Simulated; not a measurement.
# Al3Pd2: what a guessed cell relaxes into, part 4 of 4

Aim: relax a trial structure of Al3Pd2 and see where it ends.

DFT PBE, scalar-relativistic, plane waves, PAW.

### 7 What went wrong

The run ended at the input check. Its message: «inconsistent input (hamiltonian.hubbard.sites[].l, hamiltonian.hubbard.sites[].shell): the file of Al doesn't list 4f, and it can't be added: PBE doesn't bind the shell 4f of the free atom, whose level lies at +1.02 eV ...»

Look at the input: hamiltonian.hubbard.sites is [{species: Al, l: f, u_eff: 4.0}]. There is no such shell to put a U on.

What to do: delete hamiltonian.hubbard.sites.

### 8 What came out

What follows sums up all 4 parts. Changes of volume or cell count from the first structure of part 1.

| quantity | value |
| --- | --- |
| symmetry at the end (tolerance 0.05 Å) | space group Fmmm (No. 69) |
| conventional cell | a = 5.263 Å, b = 7.875 Å, c = 9.147 Å, α = 90.00°, β = 90.00°, γ = 90.00° |
| volume | 18.96 Å³/atom |
| energy over the elements | +0.06 eV/atom |
| gap on the mesh | none (metal) |

In words: The symmetry goes from space group F222 (No. 22) to space group Fmmm (No. 69), and the volume per atom grows by 3.4 % from the first guess. With a positive formation energy it can't be a ground state. No finished test with a distortion of lower symmetry is shown, so the end may be a saddle point. Other magnetic orders were not searched.

Wall-clock times with 5 atoms in the input, where recorded: PBE single point (2 runs), 4.8 to 11 s each; PBE cell relaxation (2 runs), 1.8 to 2.3 min each. They ran on one thread of Arm Neoverse V1. Launch command: `dft run input.yaml --threads 1 --pin off --max-ram 2560MiB --backend cpu --events-out ev --progress --plain --runs-dir out`. This isn't a like-for-like benchmark. The hosts were shared, so the times are rough. The program was a development build.
